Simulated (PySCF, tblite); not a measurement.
**C3H18Ge2OSi2Sn, a cluster model of a defect (Sn site with back bonds C, C[SiH3], [GeH3]): infrared bands, NMR shifts, core binding energies and electronic excitations**

Aim: the infrared bands, NMR shifts, core binding energies and electronic excitations of `C[SiH]([O][GeH3])[Sn]([CH3])([GeH3])[CH2][SiH3]`. It is drawn as: vacancy, direct bond.

Programs: tblite 0.8.0 and PySCF 2.14.0. All values are calculated, for the isolated system unless a continuum is named. Atoms count from 0, parts from 1.

## 1. The system as given

27 atoms, charge 0, multiplicity 1; geometry: distance geometry start.

## 2. Geometry optimisation with GFN2-xTB

What the job is given:

```
{"job": {"kind": "relax", "xc": "GFN2-xTB", "basis": "xTB"}, "charge": 0, "multiplicity": 1}
Sn     0.791366    -0.553375     0.335227
C      2.885558    -0.715054    -0.065672
C     -0.287408    -0.796565    -1.483968
Si     0.684550    -1.808221    -2.649255
Ge     0.104457    -2.383443     2.025725
Si     0.314671     1.703854     1.289452
C     -1.417197     1.753716     1.911585
O      0.554833     2.932594     0.069665
Ge     1.545663     2.736946    -1.512159
H      3.274583    -1.482711     0.473081
H      3.368046     0.164046     0.181490
H      3.053398    -0.869522    -1.104210
H     -1.168863    -1.283544    -1.280831
H     -0.475937     0.151816    -1.904675
H      1.218585    -2.957524    -1.958332
H      1.767257    -1.038800    -3.163067
H     -0.111949    -2.264795    -3.717355
H      0.682961    -2.059828     3.382785
H     -1.395712    -2.422784     2.132699
H      0.612520    -3.739890     1.544474
H      1.197833     1.957494     2.365807
H     -1.440128     2.060466     2.884437
H     -1.987567     2.415872     1.312763
H     -1.828570     0.807065     1.808355
H      1.396952     1.297448    -1.999102
H      1.002486     3.654342    -2.569104
H      2.996656     3.033782    -1.217957
```

With the program's defaults for keys left out, this is: GFN2-xTB geometry optimisation, gas phase.

Started as:

```
$ OMP_NUM_THREADS=1 python cluster_run.py task.json out
```

This one command runs all jobs of the session in turn.

Standard output:

```text
step      E/eV     max force
  0    -791.27006    3.196
  1    -791.84818    1.877
  2    -792.06937    1.107
  3    -792.14675    0.852
  4    -792.23766    0.506
  5    -792.27030    0.501
  6    -792.32661    0.358
  7    -792.35432    0.352
  8    -792.38858    0.358
  9    -792.40885    0.317
 10    -792.42479    0.268
 11    -792.43670    0.263
 12    -792.44821    0.256
 13    -792.46022    0.257
 14    -792.47027    0.210
 15    -792.47721    0.175
 16    -792.48288    0.158
 17    -792.48874    0.168
 18    -792.49445    0.165
 19    -792.49931    0.148
 20    -792.50387    0.145
 21    -792.50953    0.189
 22    -792.51609    0.185
 23    -792.52192    0.167
 24    -792.52649    0.148
 25    -792.53062    0.153
 26    -792.53483    0.148
 27    -792.53909    0.154
 28    -792.54272    0.130
 29    -792.54566    0.097
 30    -792.54871    0.126
 31    -792.55198    0.135
 32    -792.55486    0.146
 33    -792.55696    0.096
 34    -792.55834    0.078
 35    -792.55932    0.060
 36    -792.56018    0.093
 37    -792.56107    0.102
 38    -792.56203    0.076
 39    -792.56291    0.081
 40    -792.56355    0.068
 41    -792.56398    0.054
 42    -792.56437    0.050
 43    -792.56476    0.050
 44    -792.56509    0.039
 45    -792.56532    0.037
 46    -792.56550    0.042
 47    -792.56575    0.042
 48    -792.56614    0.063
 49    -792.56665    0.067
 50    -792.56713    0.062
 51    -792.56753    0.063
 52    -792.56788    0.044
 53    -792.56831    0.062
 54    -792.56883    0.061
 55    -792.56936    0.059
 56    -792.56983    0.056
 57    -792.57025    0.044
 58    -792.57063    0.045
 59    -792.57102    0.053
 60    -792.57149    0.065
 61    -792.57201    0.056
 62    -792.57252    0.051
 63    -792.57293    0.049
 64    -792.57327    0.043
 65    -792.57362    0.047
 66    -792.57400    0.050
 67    -792.57438    0.045
 68    -792.57475    0.059
 69    -792.57515    0.059
 70    -792.57569    0.054
 71    -792.57638    0.070
 72    -792.57703    0.063
 73    -792.57748    0.052
 74    -792.57783    0.042
 75    -792.57821    0.044
 76    -792.57874    0.045
 77    -792.57934    0.064
 78    -792.57988    0.069
 79    -792.58031    0.049
 80    -792.58070    0.043
 81    -792.58115    0.047
 82    -792.58170    0.062
 83    -792.58231    0.069
 84    -792.58290    0.050
 85    -792.58343    0.044
 86    -792.58394    0.042
 87    -792.58447    0.054
 88    -792.58507    0.058
 89    -792.58574    0.072
 90    -792.58626    0.076
 91    -792.58712    0.076
 92    -792.58795    0.057
 93    -792.58907    0.071
 94    -792.58999    0.095
 95    -792.59125    0.096
 96    -792.59235    0.081
 97    -792.59354    0.057
 98    -792.59442    0.062
 99    -792.59529    0.072
100    -792.59632    0.115
101    -792.59731    0.072
102    -792.59862    0.048
103    -792.59920    0.060
104    -792.59998    0.074
105    -792.60073    0.072
106    -792.60166    0.061
107    -792.60269    0.076
108    -792.60351    0.056
109    -792.60393    0.040
110    -792.60416    0.032
111    -792.60438    0.036
112    -792.60465    0.044
113    -792.60497    0.046
114    -792.60531    0.042
115    -792.60562    0.036
116    -792.60592    0.050
117    -792.60625    0.049
118    -792.60660    0.037
119    -792.60705    0.040
120    -792.60768    0.051
121    -792.60856    0.071
122    -792.60938    0.087
123    -792.61019    0.095
124    -792.61091    0.068
125    -792.61193    0.063
126    -792.61263    0.074
127    -792.61400    0.092
128    -792.61514    0.084
129    -792.61641    0.078
130    -792.61757    0.057
131    -792.61857    0.094
132    -792.61832    0.124
133    -792.61971    0.083
134    -792.62006    0.047
135    -792.62070    0.048
136    -792.62109    0.061
137    -792.62180    0.083
138    -792.62251    0.073
139    -792.62329    0.054
140    -792.62404    0.083
141    -792.62477    0.103
142    -792.62554    0.072
143    -792.62618    0.048
144    -792.62667    0.059
145    -792.62763    0.092
146    -792.62874    0.115
147    -792.63007    0.099
148    -792.63106    0.074
149    -792.63105    0.099
150    -792.63198    0.073
151    -792.63231    0.056
152    -792.63336    0.055
153    -792.63416    0.066
154    -792.63535    0.069
155    -792.63640    0.066
156    -792.63695    0.099
157    -792.63763    0.083
158    -792.63818    0.047
159    -792.63930    0.058
160    -792.63987    0.057
161    -792.64055    0.057
162    -792.64118    0.057
163    -792.64169    0.052
164    -792.64216    0.049
165    -792.64251    0.045
166    -792.64288    0.049
167    -792.64320    0.049
168    -792.64367    0.041
169    -792.64401    0.044
170    -792.64434    0.031
171    -792.64451    0.031
172    -792.64466    0.029
173    -792.64480    0.026
174    -792.64493    0.019
175    -792.64504    0.023
176    -792.64515    0.022
177    -792.64526    0.023
178    -792.64538    0.025
179    -792.64551    0.022
180    -792.64562    0.023
181    -792.64574    0.025
182    -792.64587    0.028
183    -792.64604    0.028
184    -792.64624    0.036
185    -792.64648    0.042
186    -792.64671    0.034
187    -792.64695    0.029
188    -792.64710    0.027
189    -792.64728    0.023
190    -792.64744    0.031
191    -792.64763    0.037
192    -792.64781    0.027
193    -792.64798    0.028
194    -792.64814    0.030
195    -792.64830    0.041
196    -792.64848    0.047
197    -792.64868    0.031
198    -792.64889    0.026
199    -792.64908    0.030
200    -792.64933    0.030
201    -792.64933    0.030
202    -792.65063    0.022
203    -792.65098    0.014
204    -792.65125    0.082
205    -792.65195    0.038
206    -792.65248    0.050
207    -792.65345    0.063
208    -792.65316    0.126
209    -792.65436    0.120
210    -792.65381    0.119
211    -792.65577    0.069
212    -792.65586    0.104
213    -792.65698    0.036
214    -792.65732    0.055
215    -792.65839    0.053
216    -792.65878    0.093
217    -792.65965    0.058
218    -792.65917    0.098
219    -792.66006    0.022
220    -792.65997    0.038
221    -792.66012    0.033
222    -792.65948    0.078
223    -792.66022    0.018
224    -792.66015    0.036
225    -792.66026    0.009
226    -792.66024    0.019
227    -792.66027    0.006
```

Relaxation path:

| step | energy from step 0 (eV) | largest force (eV/Å) |
| --- | --- | --- |
| 0 | 0.0000 | 3.1962 |
| 9 | -1.1388 | 0.3169 |
| 18 | -1.2244 | 0.1648 |
| 27 | -1.2690 | 0.1543 |
| 36 | -1.2901 | 0.0928 |
| 45 | -1.2953 | 0.0375 |
| 54 | -1.2988 | 0.0604 |
| 63 | -1.3029 | 0.0490 |
| 72 | -1.3070 | 0.0633 |
| 81 | -1.3111 | 0.0474 |
| 90 | -1.3162 | 0.0761 |
| 99 | -1.3252 | 0.0717 |
| 108 | -1.3335 | 0.0557 |
| 117 | -1.3362 | 0.0489 |
| 126 | -1.3426 | 0.0741 |
| 135 | -1.3506 | 0.0482 |
| 144 | -1.3566 | 0.0589 |
| 153 | -1.3641 | 0.0655 |
| 162 | -1.3711 | 0.0570 |
| 171 | -1.3745 | 0.0316 |
| 180 | -1.3756 | 0.0238 |
| 189 | -1.3772 | 0.0234 |
| 198 | -1.3788 | 0.0263 |
| 207 | -1.3834 | 0.0636 |
| 216 | -1.3887 | 0.0930 |
| 225 | -1.3902 | 0.0086 |
| 227 | -1.3902 | 0.0062 |

Close pairs (by a distance rule), those that changed most:

```csv
bond,before (Å),after (Å),change (Å)
O7–Ge8,1.877,1.740,-0.137
Si5–O7,1.748,1.613,-0.135
Sn0–C2,2.129,2.214,+0.085
C2–Si3,1.824,1.896,+0.073
C1–H9,1.015,1.086,+0.071
Sn0–Si5,2.497,2.563,+0.066
C6–H21,1.020,1.085,+0.065
Sn0–C1,2.138,2.202,+0.064
```

## 3. Harmonic vibrations: GFN2-xTB

What the job is given:

```
{"job": {"kind": "ir", "xc": "GFN2-xTB", "basis": "xTB"}, "charge": 0, "multiplicity": 1}
Sn     0.215131    -0.480984     0.443172
C      2.295100    -0.414620    -0.276890
C     -0.986250    -0.863175    -1.376975
Si    -0.489124    -2.408447    -2.357174
Ge     0.090911    -2.698872     1.787176
Si    -0.351136     1.762448     1.545179
C     -2.200076     1.902652     1.913644
O      0.042446     2.875203     0.445790
Ge     0.975205     3.154393    -0.996069
H      2.984917    -0.228592     0.541611
H      2.415388     0.382195    -1.007434
H      2.571627    -1.354140    -0.746279
H     -2.028468    -0.955549    -1.073349
H     -0.920680     0.020034    -2.011469
H     -0.444450    -3.559272    -1.452945
H      0.819922    -2.206392    -2.982014
H     -1.487347    -2.635410    -3.408031
H      0.232894    -2.610067     3.278295
H     -1.187919    -3.462576     1.624125
H      1.133220    -3.705825     1.409780
H      0.508107     1.994240     2.706912
H     -2.494165     1.193330     2.680593
H     -2.436041     2.900696     2.268630
H     -2.803934     1.713925     1.029744
H      0.569157     2.114283    -1.990670
H      0.561668     4.533389    -1.386676
H      2.413897     3.037135    -0.608676
```

With the program's defaults for keys left out, this is: GFN2-xTB harmonic vibrations, gas phase.

Standard output:

```text
mode    cm-1     km/mol
  1      15.2      0.18
  2      26.6      0.27
  3      36.7      0.28
  4      44.6      0.98
  5      46.7      1.68
  6      53.9      0.04
  7      66.5      1.04
  8      71.7      0.44
  9      80.2      0.75
 10     112.5      1.72
 11     114.9      0.11
 12     121.8      0.00
 13     123.2      1.60
 14     129.4      1.35
 15     149.3      1.80
 16     163.5      1.00
 17     171.3     21.56
 18     197.0      6.11
 19     223.0     23.75
 20     288.9      5.20
 21     365.4     14.59
 22     368.1      8.44
 23     410.8      7.66
 24     427.2     44.93
 25     478.5     22.01
 26     483.4      6.88
 27     567.9     91.33
 28     575.1    107.52
 29     588.9     55.09
 30     597.3    331.93
 31     653.5     43.21
 32     655.1    356.40
 33     719.9    108.31
 34     726.2    153.12
 35     735.2    458.77
 36     749.1     46.98
 37     757.7    161.83
 38     777.5    135.76
 39     783.6    180.50
 40     791.2    468.43
 41     795.4   1132.00
 42     800.2     83.52
 43     808.2    116.17
 44     817.7    181.64
 45     821.8    117.18
 46     886.4    135.46
 47     887.6    132.61
 48     969.6    137.72
 49     974.3    288.52
 50    1060.2     37.37
 51    1274.7      4.13
 52    1359.6     18.00
 53    1423.3      3.99
 54    1451.5      2.08
 55    1453.2      1.18
 56    1464.5      0.18
 57    1471.1      2.48
 58    1916.6    224.15
 59    1967.0     57.39
 60    2016.3    513.13
 61    2029.1    454.64
 62    2044.1    470.91
 63    2068.1    504.90
 64    2208.5    255.38
 65    2217.5    494.14
 66    2231.6    148.21
 67    2233.8    344.47
 68    2959.9     45.27
 69    2964.5     23.99
 70    2996.2     46.05
 71    3012.1     16.18
 72    3016.8     30.05
 73    3021.7     16.98
 74    3041.8      7.02
 75    3044.5     36.84
```

The strongest bands and the atoms that carry them:

```
cm⁻¹  km/mol                                   atoms
 791   468.4                      H15 43 %, H16 37 %
 795  1132.0  H16 12 %, H17 11 %, H18 10 %, H15 10 %
2016   513.1            H17 57 %, H18 27 %, H19 14 %
2044   470.9                      H26 49 %, H24 48 %
2068   504.9                      H25 77 %, H26 13 %
2218   494.1                                H16 94 %
```

## 4. Nuclear shieldings: PBE0/def2-SVP+pcSseg-1

The job, as its differences from that of step 3:

```diff
@@ -1,2 +1,2 @@
-{"job": {"kind": "ir", "xc": "GFN2-xTB", "basis": "xTB"}, "charge": 0, "multiplicity": 1}
+{"job": {"kind": "nmr", "xc": "PBE0", "basis": {"default": "pcSseg-1", "Sn": "def2-SVP"}}, "charge": 0, "multiplicity": 1}
 Sn     0.215131    -0.480984     0.443172
```

With the program's defaults for keys left out, this is: GIAO PBE0/pcSseg-1 Sn:def2-SVP NMR shielding, scalar relativity only through core potentials, gas phase.

Standard output:

```text
coarse grid: 100904 points
cycle   1  E = -5143.2869202720  dE = -2.123e+01  |g| = 3.479e+00  |ddm| = 9.891e+00
cycle   2  E = -5079.5205460137  dE =  6.377e+01  |g| = 9.557e+00  |ddm| = 4.776e+01
cycle   3  E = -5145.3096101126  dE = -6.579e+01  |g| = 1.879e+00  |ddm| = 4.747e+01
cycle   4  E = -5145.9350474985  dE = -6.254e-01  |g| = 1.353e+00  |ddm| = 3.253e+00
cycle   5  E = -5146.1895928889  dE = -2.545e-01  |g| = 4.732e-01  |ddm| = 1.169e+00
cycle   6  E = -5146.2313035095  dE = -4.171e-02  |g| = 1.669e-01  |ddm| = 5.163e-01
cycle   7  E = -5146.2358673828  dE = -4.564e-03  |g| = 4.049e-02  |ddm| = 1.907e-01
cycle   8  E = -5146.2361542554  dE = -2.869e-04  |g| = 1.354e-02  |ddm| = 4.816e-02
cycle   9  E = -5146.2361977275  dE = -4.347e-05  |g| = 4.861e-03  |ddm| = 1.737e-02
cycle  10  E = -5146.2362041307  dE = -6.403e-06  |g| = 1.073e-03  |ddm| = 5.938e-03
final grid: 205504 points
cycle  11  E = -5146.2360776820  dE = -8.520e-08  |g| = 1.457e-03  |ddm| = 5.405e-03
cycle  12  E = -5146.2360770576  dE =  6.245e-07  |g| = 2.165e-03  |ddm| = 3.698e-03
cycle  13  E = -5146.2360782288  dE = -1.171e-06  |g| = 2.025e-04  |ddm| = 2.156e-03
cycle  14  E = -5146.2360782377  dE = -8.960e-09  |g| = 3.443e-05  |ddm| = 2.035e-04
cycle  15  E = -5146.2360782379  dE = -1.855e-10  |g| = 1.230e-05  |ddm| = 3.832e-05
converged SCF energy = -5146.2360782379

GIAO shielding tensors (ppm)
atom      isotropic    diamagn.    paramagn.     s11        s22        s33       span
  0 Sn         nan         nan         nan        nan        nan        nan        nan
  1 C      190.341     252.906     -62.565    185.845    190.255    194.923      9.078
  2 C      196.757     257.166     -60.408    184.418    200.437    205.416     20.998
  3 Si     422.237     880.702    -458.465    393.290    405.756    467.665     74.375
  4 Ge    1710.860    2758.203   -1047.344   1672.979   1706.140   1753.460     80.481
  5 Si     345.458     882.215    -536.756    286.258    340.411    409.707    123.449
  6 C      183.258     255.147     -71.889    166.768    188.459    194.546     27.777
  7 O      332.555     405.639     -73.084    243.541    369.769    384.355    140.814
  8 Ge    1406.113    2759.085   -1352.972   1303.963   1316.188   1598.187    294.224
  9 H       31.383      32.490      -1.106     26.231     27.360     40.559     14.328
 10 H       31.386      34.556      -3.170     24.857     29.509     39.794     14.937
 11 H       31.118      32.789      -1.672     24.883     28.921     39.550     14.667
 12 H       31.814      34.621      -2.807     25.199     29.382     40.861     15.662
 13 H       31.740      35.497      -3.757     24.339     30.496     40.386     16.048
 14 H       27.806      30.568      -2.762     22.281     29.080     32.059      9.778
 15 H       27.749      30.338      -2.589     23.384     26.869     32.995      9.611
 16 H       27.457      28.783      -1.326     23.081     24.498     34.793     11.713
 17 H       28.808      30.692      -1.883     21.313     23.024     42.088     20.775
 18 H       28.794      31.331      -2.537     21.425     23.620     41.336     19.911
 19 H       28.715      31.021      -2.306     21.349     23.553     41.244     19.895
 20 H       25.831      30.984      -5.154     22.078     24.355     31.059      8.980
 21 H       31.783      31.565       0.218     26.445     30.397     38.507     12.062
 22 H       30.804      27.581       3.222     25.909     27.484     39.018     13.109
 23 H       30.946      34.166      -3.220     26.359     31.167     35.313      8.954
 24 H       26.675      32.869      -6.194     18.710     25.970     35.345     16.635
 25 H       26.716      28.879      -2.164     19.080     21.775     39.293     20.213
 26 H       26.665      30.361      -3.697     19.910     23.458     36.625     16.715
```

Run time: 2.6 min. Hardware: 1 thread of Arm Neoverse V1, shared host; peak memory 1.9 GiB.

Shifts follow as δ = σ(reference) − σ, with reference shieldings (ppm) from runs at the same level and on the same kind of geometry: 1H TMS 31.72, 13C TMS 186.9, 29Si TMS 349.2, 17O H2O 336.1, 73Ge GeMe4 1331. The references are single molecules in the gas phase, so shifts against H2O, NH3, PH3, H3PO4 or CFCl3 are not on the usual liquid scales and can be off by tens of ppm.

| atoms | environment | σ (ppm) | δ (ppm) |
| --- | --- | --- | --- |
| C6 | carbon bonded to Si, 3 H | 183.3 | 3.7 |
| C1 | carbon bonded to Sn, 3 H | 190.3 | -3.4 |
| C2 | carbon bonded to Si, Sn, 2 H | 196.8 | -9.8 |
| H20 | hydrogen on a silicon bonded to C, O, Sn | 25.83 | 5.89 |
| H26 | hydrogen on a germanium bonded to O | 26.66 | 5.05 |
| H24 | hydrogen on a germanium bonded to O | 26.68 | 5.04 |
| H25 | hydrogen on a germanium bonded to O | 26.72 | 5.00 |
| H16 | hydrogen on a silicon bonded to C | 27.46 | 4.26 |
| H15 | hydrogen on a silicon bonded to C | 27.75 | 3.97 |
| H14 | hydrogen on a silicon bonded to C | 27.81 | 3.91 |
| H19 | hydrogen on a germanium bonded to Sn | 28.72 | 3.00 |
| H18 | hydrogen on a germanium bonded to Sn | 28.79 | 2.92 |
| H17 | hydrogen on a germanium bonded to Sn | 28.81 | 2.91 |
| H22 | hydrogen on a carbon bonded to Si | 30.80 | 0.91 |
| H23 | hydrogen on a carbon bonded to Si | 30.95 | 0.77 |
| H11 | hydrogen on a carbon bonded to Sn | 31.12 | 0.60 |
| H9 | hydrogen on a carbon bonded to Sn | 31.38 | 0.33 |
| H10 | hydrogen on a carbon bonded to Sn | 31.39 | 0.33 |
| H13 | hydrogen on a carbon bonded to Si, Sn | 31.74 | -0.02 |
| H21 | hydrogen on a carbon bonded to Si | 31.78 | -0.07 |
| H12 | hydrogen on a carbon bonded to Si, Sn | 31.81 | -0.10 |
| Si5 | silicon bonded to C, O, Sn, H | 345.5 | 3.7 |
| Si3 | silicon bonded to C, 3 H | 422.2 | -73.1 |
| Ge8 | germanium bonded to O, 3 H | 1406 | -75 |
| Ge4 | germanium bonded to Sn, 3 H | 1711 | -380 |
| O7 | oxygen bonded to Ge, Si | 332.6 | 3.5 |

Atoms past Kr carry core potentials, so their printed shieldings have no meaning and are left out of the table.

The run also stored atomic charges by several schemes (e):

| atoms | Mulliken | ESP fit |
| --- | --- | --- |
| Sn0 | 0.44 | 0.27 |
| C1 | -0.59 | -0.56 |
| C2 | -0.81 | -0.30 |
| Si3 | 0.47 | 0.39 |
| Ge4 | -0.18 | 0.00 |
| Si5 | 0.84 | 0.59 |
| C6 | -0.64 | -0.72 |
| O7 | -0.83 | -0.41 |
| Ge8 | 0.53 | 0.37 |

Mayer bond orders: Sn0–C1 0.94, Sn0–C2 0.87, C2–Si3 0.94, Sn0–Ge4 0.87, Sn0–Si5 0.88, Si5–C6 0.95, Si5–O7 0.95, O7–Ge8 0.74.

With diffuse functions Mulliken charges and Mayer bond orders lose their meaning; the other schemes are steadier.

(Continued in part 2 of 2.)
